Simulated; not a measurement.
# RaF2 (CdI2 type): from the first guess to the electronic structure, part 2 of 4

What volume does RaF2 (CdI2 type) take, and is it a metal or an insulator at this level? The pressure is brought towards zero step by step, and the electronic structure follows. The start comes from a prototype table, not from a measured structure.

DFT PBEsol, scalar-relativistic, plane waves, PAW.

**4. Volume 35.739 Å³/atom, shape and atoms relaxed (PBEsol, 6×6×4 mesh)**

Input file input.yaml:

```yaml
crystal:
  lattice:
    - [4.2714465388, 0.0, 0.0]
    - [-2.1357232694, 3.6991812135, 0.0]
    - [0.0, 0.0, 6.7855463838]
  atoms:
    - { symbol: Ra, position: [0.0, 0.0, 0.0] }
    - { symbol: F, position: [0.3333333333, 0.6666666667, 0.1459446447] }
    - { symbol: F, position: [0.6666666667, 0.3333333333, 0.8540553553] }
basis:
  ecutwfc: 600
  ecutrho_ratio: 5
kpoints:
  mp_grid: { grid: [6, 6, 4] }
hamiltonian:
  xc: pbesol
scf:
  occupations: { method: gaussian, width: 0.05 }
output:
  forces: true
  stress: true
  eigenvalues: true
relax:
  f_tol: 0.01
  max_steps: 40
  cell: { stress_tol: 0.1, fix: [volume] }
```

Command:

```bash
$ dft run input.yaml --threads 4 --pin off --max-ram 4096MiB --backend cpu --events-out ev --progress --plain --runs-dir out
```

Output:

```text
Warning: RAYON_NUM_THREADS=4 ignored (pool sized by the plan → 4); use --threads N
Engine: dft, aarch64-unknown-linux-gnu
Pseudopotentials: kind: paw
Pseudopotential: Ra, paw, valence charge 20, recommended cutoff 540 eV (normal), Ra.paw
Pseudopotential: F, paw, valence charge 7, recommended cutoff 420 eV (normal), F.paw
Functional definition: PBEsol
  exchange = pbesol_x
  correlation = pbesol_c
Crystal: 3 atoms, lattice volume = 107.217 Å³
Basis set: ecut = 600 eV, 3561 PW (Γ), exchange–correlation on 80×80×128 points (8 copies of the dense FFT grid, shifted against one another)
Bands: 21, of which v1, the nominal top of the filled ones, is band 17 counted from 1 (16 counted from 0)
Symmetry: 12 space group operations
Space group: P-3m1 (ITA 164), of the structure as read, at distance tolerance 4.8e-5 Å
k-points: 24 of 144
Non-local potential: Ra, projectors of the file, l = 0: 3, l = 1: 3, l = 2: 3, l = 3: 3
Non-local potential: F, projectors of the file, l = 0: 2, l = 1: 2, l = 2: 1
PAW form: soft (Blöchl's): semilocal exchange-correlation on the pseudo side does not see the compensation charge
PAW frozen core: Ra, regenerated for the run's functional, and the local potential with it (the file was generated under x = pbe(κ = 0.804, μ = 0.2195149727645171), c = pbe(β = 0.06672455060314922))
PAW frozen core: F, regenerated for the run's functional, and the local potential with it (the file was generated under x = pbe(κ = 0.804, μ = 0.2195149727645171), c = pbe(β = 0.06672455060314922))
PAW one-centre angular grid: Ra, 590 points (default); XC on 64 Gauss nodes
PAW one-centre angular grid: F, 110 points (default); XC on 64 Gauss nodes
Initial density: superposition of atomic densities (chi_scale 0.1, normalization cell, long waves kept (reshape's long-wave potential 0.08 eV rms))
Initial wavefunctions: pseudopotential atomic-orbital guess
Functional: x = pbesol(κ = 0.804, μ = 0.12345679012345678), c = pbesol(β = 0.046)
SCF iter   1: F=—  HF=-16800.337170 eV  |F-HF|=—  |Δ(HF+E_count)|=         —  Δρ=1.83e-1  dr2=3.56e1  ethr=3.10e-3  ⟨swp⟩=11.5  Hψ=3856  notcnv=0
preconditioner: auto → Resta (q_TF=auto, 2.253 Å⁻¹)  ε∞=2.8  [insulator: Δε(μ)=2.703 eV  Ē_g=12.389 eV  σ=0.050 eV  W_gap=1.00  n_scr=22 (ndim 8)  ℏωp=16.8 eV  f_vac=0.358  D(μ)=0.00/eV (n_scr^D=0)  ε∞_Penn≈2.8]
SCF iter   2: F=—  HF=-16793.636209 eV  |F-HF|=—  |Δ(HF+E_count)|=    6.70e0  Δρ=1.00e-1  dr2=6.93e0  ethr=3.10e-3  ⟨swp⟩=5.4  Hψ=1649  notcnv=0
SCF iter   3: F=—  HF=-16791.774169 eV  |F-HF|=—  |Δ(HF+E_count)|=    1.86e0  Δρ=2.14e-2  dr2=9.57e-1  ethr=3.10e-3  ⟨swp⟩=4.0  Hψ=1105  notcnv=0
SCF iter   4: F=—  HF=-16791.454969 eV  |F-HF|=—  |Δ(HF+E_count)|=   3.19e-1  Δρ=1.24e-2  dr2=1.82e-1  ethr=2.81e-3  ⟨swp⟩=4.7  Hψ=1236  notcnv=0  defer=1
SCF iter   5: F=—  HF=-16791.424550 eV  |F-HF|=—  |Δ(HF+E_count)|=   3.04e-2  Δρ=1.69e-3  dr2=6.02e-3  ethr=5.35e-4  ⟨swp⟩=4.5  Hψ=975  notcnv=0  defer=2
SCF iter   6: F=—  HF=-16791.432414 eV  |F-HF|=—  |Δ(HF+E_count)|=   7.86e-3  Δρ=5.91e-4  dr2=5.69e-4  ethr=1.77e-5  ⟨swp⟩=3.8  Hψ=1101  notcnv=0
SCF iter   7: F=—  HF=-16791.433065 eV  |F-HF|=—  |Δ(HF+E_count)|=   6.52e-4  Δρ=2.75e-4  dr2=9.51e-5  ethr=1.67e-6  ⟨swp⟩=2.5  Hψ=896  notcnv=0
SCF iter   8: F=—  HF=-16791.433015 eV  |F-HF|=—  |Δ(HF+E_count)|=   5.06e-5  Δρ=2.11e-5  dr2=5.00e-7  ethr=2.80e-7  ⟨swp⟩=2.0  Hψ=741  notcnv=0
SCF iter   9: F=-16791.433016 eV  HF=-16791.433016 eV  |F-HF|=4.35e-8  |Δ(HF+E_count)|=   8.32e-7  Δρ=5.64e-6  dr2=3.57e-8  ethr=2.94e-10  ⟨swp⟩=10.5  Hψ=3719  notcnv=0
SCF 1 converged in 9 iterations: F = -16791.433016 eV  dr2 = 3.57e-8
relax step   1: F+E_penalty+E_count = -16791.43301580 eV  Δ(F+E_penalty+E_count) = +0.000e0 eV  max|allowed force component| = 3.186e-2 eV/Å  Δτ_max = 0.0000 Å  P = +0.108 GPa  Ω = 107.217 Å³  fix = [volume]  reactions: volume +0.108 GPa  (9 SCF iters, dr2 threshold 1.00e-7 eV, accepted)
[... 12 lines left out ...]
relax step   2: F+E_penalty+E_count = -16791.43145868 eV  Δ(F+E_penalty+E_count) = +1.557e-3 eV  max|allowed force component| = 9.302e-2 eV/Å  Δτ_max = 0.0456 Å  P = +0.457 GPa  Ω = 107.217 Å³  energy of the carried Pulay correction = +1.205e-18 eV  fix = [volume]  (6 SCF iters, dr2 threshold 1.07e-7 eV, rejected (line search))
[... 11 lines left out ...]
relax step   3: F+E_penalty+E_count = -16791.43429656 eV  Δ(F+E_penalty+E_count) = -1.281e-3 eV  max|allowed force component| = 7.463e-3 eV/Å  Δτ_max = 0.0159 Å  P = +0.134 GPa  Ω = 107.217 Å³  energy of the carried Pulay correction = -2.410e-18 eV  fix = [volume]  reactions: volume +0.134 GPa  (8 SCF iters, accepted)
[... 9 lines left out ...]
relax step   4: F+E_penalty+E_count = -16791.43453823 eV  Δ(F+E_penalty+E_count) = -2.417e-4 eV  max|allowed force component| = 5.939e-4 eV/Å  Δτ_max = 0.0010 Å  P = +0.029 GPa  Ω = 107.217 Å³  energy of the carried Pulay correction = +1.205e-18 eV  fix = [volume]  reactions: volume +0.029 GPa  (6 SCF iters, dr2 threshold 3.33e-8 eV, accepted)
[... 10 lines left out ...]
relax step   5: F+E_penalty+E_count = -16791.43453930 eV  Δ(F+E_penalty+E_count) = -1.079e-6 eV  max|allowed force component| = 5.899e-4 eV/Å  Δτ_max = 0.0000 Å  P = +0.029 GPa  Ω = 107.217 Å³  fix = [volume]  reactions: volume +0.029 GPa  stress off target by 3.31e-2 GPa on what of the cell is left free  SCF on the basis re-selected at this cell (its energy is not comparable with the rows above)  (5 SCF iters)
basis re-selected at this cell: Δ(F+E_penalty+E_count) = -1.079e-6 eV, ΔP = +0.000 GPa vs the last step (what re-selecting the basis moved, of the pressure what is left beyond the Pulay correction that the steps carried, after the strain that the cell walked since its last selection, with what the two solves' SCF thresholds leave and, on support functions, any second-order correction that the steps lacked; it is no measure of the basis error at this ecutwfc). This SCF's stress stands 3.31e-2 GPa from its target on what of the cell is left free (relax.cell.stress_tol is 1.00e-1 GPa) and its largest allowed force component is 5.90e-4 eV/Å (relax.f_tol is 1.00e-2 eV/Å): within both
SCF converged after 5 iterations
Free energy (F): -16791.434539 eV
Harris-Foulkes:  -16791.434539 eV  (|F-HF|=2.84e-9)
Internal energy: -16791.434539 eV  (E = F + TS)
E sigma→0 (E₀):  -16791.434539 eV
Fermi energy:    2.746664 eV
--- Per-component energies (eV) ---
  E_band       = -763.028066
  E_kinetic    = 739.228005
  E_local      = -6380.327366  (includes V_loc(G=0)·N_el)
  E_nonlocal   = 636.265327
  E_hartree    = 2598.015851
  E_xc         = -752.886173
  E_vxc        = -400.593017  (∫ρ·V_xc dr)
  E_paw        = -11647.042564  (= ΣΔE_a)
  E_vpaw       = -553.633407  (= ΣTr[D̂ρ^β])
  E_aug_tail   = 0.000368  (compensation charges beyond the density's cutoff)
  E_ewald      = -1984.991088
  E_core_change = 0.303100  (= ΣΔE_core)
  E_smearing   = -0.000000  (= −TS)
  E_closure    = 0.000000  (closes the sum)
  Σ components = -16791.434539   (vs F -16791.434539, Δ=0.00e0)
--- Forces (eV/Å), atoms counted from 1 ---
  atom   1  Ra     0.00000000     0.00000000     0.00000000
  atom   2  F      0.00000000     0.00000000    -0.00058992
  atom   3  F      0.00000000    -0.00000000     0.00058992
  max |Σ_I F_I| component: 4.63e-18 eV/Å
--- Stress (GPa, compression-positive) ---
        0.045376       0.000000       0.000000
        0.000000       0.045376       0.000000
        0.000000       0.000000      -0.004220
  P = ⅓ Tr σ = 0.0288 GPa (0.288 kbar)
--- Band table (eV; the first three rows and the last of 24) ---
  k-point 0: bands = ["-58.9147", "-58.8959", "-58.8959", "-58.8460", "-58.8460", "-25.1352", "-18.9499", "-18.8820", "-6.8198", "-6.6732", "-6.6732", "-1.3997", "-1.3997", "-0.9562", "-0.4317", "-0.0936", "-0.0936", "5.4197", "9.0605", "9.5518", "9.5518"]
  k-point 1: bands = ["-58.9147", "-58.8959", "-58.8959", "-58.8460", "-58.8460", "-25.1352", "-18.9500", "-18.8819", "-6.8221", "-6.6731", "-6.6731", "-1.3993", "-1.3993", "-0.9421", "-0.4495", "-0.0943", "-0.0943", "5.7751", "8.2608", "9.5068", "9.5313"]
  k-point 2: bands = ["-58.9147", "-58.8959", "-58.8959", "-58.8460", "-58.8460", "-25.1352", "-18.9502", "-18.8818", "-6.8244", "-6.6731", "-6.6731", "-1.3989", "-1.3989", "-0.9271", "-0.4682", "-0.0950", "-0.0950", "6.6959", "6.8954", "9.4898", "9.5113"]
  k-point 23: bands = ["-58.9146", "-58.8959", "-58.8959", "-58.8459", "-58.8459", "-24.9986", "-19.0516", "-19.0516", "-7.0557", "-7.0087", "-7.0087", "-1.0879", "-0.4761", "-0.4761", "-0.2259", "-0.2179", "-0.2179", "8.1759", "8.1759", "8.6235", "9.7818"]
--- Relaxed structure (4 steps of the walk, 3 accepted, 1 SCFs on fresh bases) ---
  F+E_penalty+E_count = -16791.43453930 eV   max|allowed force component| = 5.899e-4 eV/Å   (the final SCF, on the basis selected at the relaxed cell)
  cell:  # Å, volume = 107.2174 Å³
    - [4.290137987111471, 2.020259302642835e-34, -2.3857724896526764e-18]
    - [-2.1450689935557357, 3.715368482579171, 1.1928862448263386e-18]
    - [-3.789997075393e-18, 7.27834533366568e-34, 6.726548096487174]
  atoms:
    - { symbol: Ra, position: [1.446213389478207e-36, 2.892426778956414e-36, 1.704331901818384e-19] }
    - { symbol: F, position: [0.33333333333333326, 0.6666666666666665, 0.1437606822376928] }
    - { symbol: F, position: [0.6666666666666666, 0.33333333333333326, 0.8562393177623072] }
```

Run time: 16 s. Hardware: 4 threads of Arm Neoverse N1, shared host; peak memory 0.71 GiB.

Relaxation path:

```tsv
step	energy from step 1 (meV/atom)	largest force component (eV/Å)	pressure (GPa)	volume (Å³/atom)
1	0.0	0.032	0.11	35.739
2	0.5	0.093	0.46	35.739
3	-0.4	0.007	0.13	35.739
4	-0.5	0.001	0.03	35.739
5	-0.5	0.001	0.03	35.739
```

Step 1 is the start. Step 2 was tried and not accepted. Step 5 repeats the geometry before it on a plane-wave basis chosen anew for the final cell, which leaves the energy as it was.

In short: volume 35.739 Å³/atom, pressure 0.03 GPa, gap on the mesh 5.35 eV.

**5. The same volume again, shape and atoms relaxed**

Input file input.yaml:

```yaml
crystal:
  lattice:
    - [4.2901379871, 0.0, 0.0]
    - [-2.1450689936, 3.7153684826, 0.0]
    - [0.0, 0.0, 6.7265480965]
  atoms:
    - { symbol: Ra, position: [0.0, 0.0, 0.0] }
    - { symbol: F, position: [0.3333333333, 0.6666666667, 0.1437606822] }
    - { symbol: F, position: [0.6666666667, 0.3333333333, 0.8562393178] }
basis:
  ecutwfc: 600
  ecutrho_ratio: 5
kpoints:
  mp_grid: { grid: [6, 6, 4] }
hamiltonian:
  xc: pbesol
scf:
  occupations: { method: gaussian, width: 0.05 }
output:
  forces: true
  stress: true
  eigenvalues: true
relax:
  f_tol: 0.01
  max_steps: 40
  cell: { stress_tol: 0.1, fix: [volume] }
```

Command:

```bash
$ dft run input.yaml --threads 4 --pin off --max-ram 4096MiB --backend cpu --events-out ev --progress --plain --runs-dir out
```

Output:

```text
Warning: RAYON_NUM_THREADS=4 ignored (pool sized by the plan → 4); use --threads N
[... 7 set-up lines as earlier in the session ...]
Crystal: 3 atoms, lattice volume = 107.217 Å³
Basis set: ecut = 600 eV, 3573 PW (Γ), exchange–correlation on 80×80×128 points (8 copies of the dense FFT grid, shifted against one another)
Bands: 21, of which v1, the nominal top of the filled ones, is band 17 counted from 1 (16 counted from 0)
[... 2 set-up lines as earlier in the session ...]
k-points: 24 of 144
[... 7 set-up lines as earlier in the session ...]
Initial density: superposition of atomic densities (chi_scale 0.1, normalization cell, long waves kept (reshape's long-wave potential 0.07 eV rms))
[... 2 set-up lines as earlier in the session ...]
SCF iter   1: F=—  HF=-16800.272801 eV  |F-HF|=—  |Δ(HF+E_count)|=         —  Δρ=1.82e-1  dr2=3.52e1  ethr=3.10e-3  ⟨swp⟩=11.7  Hψ=3871  notcnv=0
preconditioner: auto → Resta (q_TF=auto, 2.253 Å⁻¹)  ε∞=2.8  [insulator: Δε(μ)=2.637 eV  Ē_g=12.373 eV  σ=0.050 eV  W_gap=1.00  n_scr=22 (ndim 8)  ℏωp=16.8 eV  f_vac=0.356  D(μ)=0.00/eV (n_scr^D=0)  ε∞_Penn≈2.8]
SCF iter   2: F=—  HF=-16793.606315 eV  |F-HF|=—  |Δ(HF+E_count)|=    6.67e0  Δρ=9.93e-2  dr2=6.82e0  ethr=3.10e-3  ⟨swp⟩=5.2  Hψ=1656  notcnv=0
SCF iter   3: F=—  HF=-16791.776671 eV  |F-HF|=—  |Δ(HF+E_count)|=    1.83e0  Δρ=2.12e-2  dr2=9.55e-1  ethr=3.10e-3  ⟨swp⟩=4.0  Hψ=1092  notcnv=0
SCF iter   4: F=—  HF=-16791.454625 eV  |F-HF|=—  |Δ(HF+E_count)|=   3.22e-1  Δρ=1.23e-2  dr2=1.78e-1  ethr=2.81e-3  ⟨swp⟩=4.3  Hψ=1187  notcnv=0  defer=1
SCF iter   5: F=—  HF=-16791.426082 eV  |F-HF|=—  |Δ(HF+E_count)|=   2.85e-2  Δρ=1.75e-3  dr2=6.13e-3  ethr=5.22e-4  ⟨swp⟩=4.5  Hψ=1013  notcnv=0
SCF iter   6: F=—  HF=-16791.433875 eV  |F-HF|=—  |Δ(HF+E_count)|=   7.79e-3  Δρ=5.83e-4  dr2=5.37e-4  ethr=1.80e-5  ⟨swp⟩=3.6  Hψ=1107  notcnv=0
SCF iter   7: F=—  HF=-16791.434531 eV  |F-HF|=—  |Δ(HF+E_count)|=   6.56e-4  Δρ=2.62e-4  dr2=9.01e-5  ethr=1.58e-6  ⟨swp⟩=2.1  Hψ=860  notcnv=0
SCF iter   8: F=—  HF=-16791.434538 eV  |F-HF|=—  |Δ(HF+E_count)|=   7.66e-6  Δρ=1.83e-5  dr2=4.56e-7  ethr=2.65e-7  ⟨swp⟩=2.1  Hψ=740  notcnv=0
SCF iter   9: F=-16791.434539 eV  HF=-16791.434539 eV  |F-HF|=4.44e-8  |Δ(HF+E_count)|=   8.61e-7  Δρ=5.82e-6  dr2=4.07e-8  ethr=2.94e-10  ⟨swp⟩=10.4  Hψ=3668  notcnv=0
SCF 1 converged in 9 iterations: F = -16791.434539 eV  dr2 = 4.07e-8
relax step   1: F+E_penalty+E_count = -16791.43453929 eV  Δ(F+E_penalty+E_count) = +0.000e0 eV  max|allowed force component| = 6.227e-4 eV/Å  Δτ_max = 0.0000 Å  P = +0.029 GPa  Ω = 107.217 Å³  fix = [volume]  reactions: volume +0.029 GPa  (9 SCF iters, dr2 threshold 1.00e-7 eV, accepted)
Initial density: handed on by an earlier stage of this run
Initial wavefunctions: pseudopotential atomic-orbital guess (no wavefunctions were taken with the density)
iter 1 solved again at ethr=6.89e-7 eV; its pass at ethr=3.10e-3 eV (dr2=2.34e-4 eV) is discarded
SCF iter   1: F=—  HF=-16791.434537 eV  |F-HF|=—  |Δ(HF+E_count)|=         —  Δρ=4.73e-6  dr2=2.54e-8  ethr=6.89e-7  ⟨swp⟩=3.1  Hψ=4382  notcnv=0
eigensolver tolerance schedule: the retry pair's looser diagonalisation over-reported the residual by 9241.88 of it (diagonalisation noise at an unbounded share of the residual, at the tolerance the schedule requests for it); recorded, not acted on — ethr = c·dr2/N_el stays at c = 1.0e-1
preconditioner: auto → Resta (q_TF=auto, 2.253 Å⁻¹)  ε∞=2.4  [insulator: Δε(μ)=5.347 eV  Ē_g=14.152 eV  σ=0.050 eV  W_gap=1.00  n_scr=22 (ndim 8)  ℏωp=16.8 eV  f_vac=0.465  D(μ)=0.00/eV (n_scr^D=0)  ε∞_Penn≈2.4  vacuum switching on, ρ_ref=1.5e-2 e/Å³]
SCF iter   2: F=—  HF=-16791.434539 eV  |F-HF|=—  |Δ(HF+E_count)|=   2.45e-6  Δρ=2.93e-6  dr2=1.23e-8  ethr=7.46e-11  ⟨swp⟩=4.2  Hψ=1452  notcnv=0
SCF iter   3: F=—  HF=-16791.434539 eV  |F-HF|=—  |Δ(HF+E_count)|=   2.58e-8  Δρ=5.01e-6  dr2=1.77e-8  ethr=3.62e-11  ⟨swp⟩=3.0  Hψ=1138  notcnv=0
SCF iter   4: F=—  HF=-16791.434539 eV  |F-HF|=—  |Δ(HF+E_count)|=   4.58e-9  Δρ=8.90e-7  dr2=6.00e-10  ethr=3.62e-11  ⟨swp⟩=2.0  Hψ=768  notcnv=0
SCF iter   5: F=-16791.434539 eV  HF=-16791.434539 eV  |F-HF|=3.64e-12  |Δ(HF+E_count)|=  3.27e-10  Δρ=2.83e-7  dr2=6.52e-11  ethr=1.00e-12  ⟨swp⟩=4.0  Hψ=2428  notcnv=0
SCF 2 converged in 5 iterations: F = -16791.434539 eV  dr2 = 6.52e-11
relax step   2: F+E_penalty+E_count = -16791.43453930 eV  Δ(F+E_penalty+E_count) = -1.774e-8 eV  max|allowed force component| = 5.897e-4 eV/Å  Δτ_max = 0.0000 Å  P = +0.029 GPa  Ω = 107.217 Å³  fix = [volume]  reactions: volume +0.029 GPa  stress off target by 3.31e-2 GPa on what of the cell is left free  SCF on the basis re-selected at this cell (its energy is not comparable with the rows above)  (5 SCF iters)
basis re-selected at this cell: Δ(F+E_penalty+E_count) = -1.774e-8 eV, ΔP = +0.000 GPa vs the last step (what re-selecting the basis moved, of the pressure what is left beyond the Pulay correction that the steps carried, after the strain that the cell walked since its last selection, with what the two solves' SCF thresholds leave and, on support functions, any second-order correction that the steps lacked; it is no measure of the basis error at this ecutwfc). This SCF's stress stands 3.31e-2 GPa from its target on what of the cell is left free (relax.cell.stress_tol is 1.00e-1 GPa) and its largest allowed force component is 5.90e-4 eV/Å (relax.f_tol is 1.00e-2 eV/Å): within both
SCF converged after 5 iterations
Free energy (F): -16791.434539 eV
Harris-Foulkes:  -16791.434539 eV  (|F-HF|=3.64e-12)
Internal energy: -16791.434539 eV  (E = F + TS)
E sigma→0 (E₀):  -16791.434539 eV
Fermi energy:    2.746664 eV
--- Per-component energies (eV) ---
  E_band       = -763.028076
  E_kinetic    = 739.228013
  E_local      = -6380.327405  (includes V_loc(G=0)·N_el)
  E_nonlocal   = 636.265333
  E_hartree    = 2598.015878
  E_xc         = -752.886174
  E_vxc        = -400.593018  (∫ρ·V_xc dr)
  E_paw        = -11647.042565  (= ΣΔE_a)
  E_vpaw       = -553.633408  (= ΣTr[D̂ρ^β])
  E_aug_tail   = 0.000368  (compensation charges beyond the density's cutoff)
  E_ewald      = -1984.991087
  E_core_change = 0.303100  (= ΣΔE_core)
  E_smearing   = -0.000000  (= −TS)
  E_closure    = 0.000000  (closes the sum)
  Σ components = -16791.434539   (vs F -16791.434539, Δ=0.00e0)
--- Forces (eV/Å), atoms counted from 1 ---
  atom   1  Ra     0.00000000    -0.00000000     0.00000000
  atom   2  F      0.00000000    -0.00000000    -0.00058972
  atom   3  F      0.00000000     0.00000000     0.00058972
  max |Σ_I F_I| component: 4.63e-18 eV/Å
--- Stress (GPa, compression-positive) ---
        0.045370      -0.000000       0.000000
       -0.000000       0.045370       0.000000
       -0.000000      -0.000000      -0.004220
  P = ⅓ Tr σ = 0.0288 GPa (0.288 kbar)
--- Band table (eV; the first three rows and the last of 24) ---
  k-point 0: bands = ["-58.9147", "-58.8959", "-58.8959", "-58.8460", "-58.8460", "-25.1352", "-18.9499", "-18.8820", "-6.8198", "-6.6732", "-6.6732", "-1.3997", "-1.3997", "-0.9562", "-0.4317", "-0.0936", "-0.0936", "5.4197", "9.0605", "9.5518", "9.5518"]
  k-point 1: bands = ["-58.9147", "-58.8959", "-58.8959", "-58.8460", "-58.8460", "-25.1352", "-18.9500", "-18.8819", "-6.8221", "-6.6731", "-6.6731", "-1.3993", "-1.3993", "-0.9421", "-0.4495", "-0.0943", "-0.0943", "5.7751", "8.2608", "9.5068", "9.5313"]
  k-point 2: bands = ["-58.9147", "-58.8959", "-58.8959", "-58.8460", "-58.8460", "-25.1352", "-18.9502", "-18.8818", "-6.8244", "-6.6731", "-6.6731", "-1.3989", "-1.3989", "-0.9271", "-0.4682", "-0.0950", "-0.0950", "6.6959", "6.8954", "9.4898", "9.5113"]
  k-point 23: bands = ["-58.9146", "-58.8959", "-58.8959", "-58.8459", "-58.8459", "-24.9986", "-19.0516", "-19.0516", "-7.0557", "-7.0087", "-7.0087", "-1.0879", "-0.4761", "-0.4761", "-0.2259", "-0.2179", "-0.2179", "8.1759", "8.1759", "8.6235", "9.7818"]
--- Relaxed structure (1 steps of the walk, 1 accepted, 1 SCFs on fresh bases) ---
  F+E_penalty+E_count = -16791.43453930 eV   max|allowed force component| = 5.897e-4 eV/Å   (the final SCF, on the basis selected at the relaxed cell)
  cell:  # Å, volume = 107.2174 Å³
    - [4.290137987117761, 2.886735831250344e-11, 0.0]
    - [-2.1450689935838807, 3.7153684825701845, 0.0]
    - [0.0, 0.0, 6.7265480965]
  atoms:
    - { symbol: Ra, position: [0.0, 0.0, 0.0] }
    - { symbol: F, position: [0.3333333333333333, 0.6666666666666669, 0.1437606822] }
    - { symbol: F, position: [0.6666666666666667, 0.3333333333333334, 0.8562393178000001] }
```

Wall time 7.4 s (4 threads of Arm Neoverse N1, shared host); peak memory 0.7 GiB.

The steps of the relaxation:

```tsv
step	energy from step 1 (meV/atom)	largest force component (eV/Å)	pressure (GPa)	volume (Å³/atom)
1	0.0	0.001	0.03	35.739
2	0.0	0.001	0.03	35.739
```

Step 1 is the start. Step 2 repeats the geometry before it on a plane-wave basis chosen anew for the final cell, which leaves the energy as it was.

Result: volume 35.739 Å³/atom, pressure 0.03 GPa, gap on the mesh 5.35 eV.

[end of part 2 of 4]
